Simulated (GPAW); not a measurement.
Write an ASE script for GPAW 26.7.0 that does the following.

| Item | Value |
| --- | --- |
| Task | relaxation of cell and atoms |
| Functional | PBEsol |
| Potentials or basis | PAW data sets generated in the run's folder for this functional |
| Cutoff | 600 eV |
| Basis | pw |
| k mesh | 9 × 9 × 9 |
| Occupations | fermi-dirac, width 0.05 eV |
| Spin | no spin polarisation |
| Target pressure | 30 GPa |
| Maxiter | 150 |
| Optimizer | BFGS |
| Fmax | 0.02 eV/Å |
| Max steps | 60 |
| Target pressure | 30 GPa |
| Convergence | density=1e-05 forces=0.0001 |

The structure of WS lies in POSCAR:

```
WS
1.0
    3.0078900000      0.0000000000      0.0000000000
    0.0000000000      3.0078900000      0.0000000000
    0.0000000000      0.0000000000      3.0078900000
W S
1 1
Direct
    0.5000000000      0.5000000000      0.5000000000
    0.0000000000      0.0000000000      0.0000000000
```

The cell was built by a generator and needn't be a form met in nature.

One way to write it, as run:

run.py

```python
from ase.filters import FrechetCellFilter
from ase.io import read, write
from ase.optimize import BFGS
from ase.units import GPa
from gpaw import GPAW, PW, setup_paths

setup_paths.insert(0, '.')

atoms = read('POSCAR')

calc = GPAW(mode=PW(600),
            xc='PBEsol',
            kpts={'size': (9, 9, 9), 'gamma': True},
            occupations={'name': 'fermi-dirac', 'width': 0.05},
            nbands=20,
            convergence={'density': 1e-05, 'forces': 0.0001},
            maxiter=150,
            txt='gpaw.txt')
atoms.calc = calc
opt = BFGS(FrechetCellFilter(atoms, scalar_pressure=30 * GPa), trajectory='relax.traj', logfile='-')
done = opt.run(fmax=0.02, steps=60)
calc.write('gs.gpw')
write('result.traj', atoms)
print('Converged:', done)
print('Cell:', atoms.cell.cellpar().round(4))
print('Volume:', round(atoms.get_volume(), 4))
print(atoms.get_scaled_positions().round(5))
```

Potentials or basis: PAW data sets generated in the run's folder for this functional, pw.

Command:

```sh
$ gpaw-setup -f PBEsol S W
$ OMP_NUM_THREADS=1 python run.py
```

Results of the run:

```yaml
Relaxed_volume: 12.05 Å³/atom
Relaxed_cell: a = 2.889 Å, b = 2.889 Å, c = 2.889 Å, α = 90.00°, β = 90.00°, γ = 90.00°
Space_group_after_relaxing_to_0.05_Å: Pm-3m (No. 221)
Energy_change_on_relaxing_the_enthalpy_is_what_falls: +87.9 meV/atom
Ionic_steps: 4
Pressure_after_relaxing: 29.8 GPa
Band_gap_on_the_k_mesh: none (metal or under the smearing width)
```

Caveat: the real-space grid changes only in steps as the cell moves.

Run time: 55 s on 1 thread of Arm Neoverse V1 (shared host), peak memory 0.18 GiB.
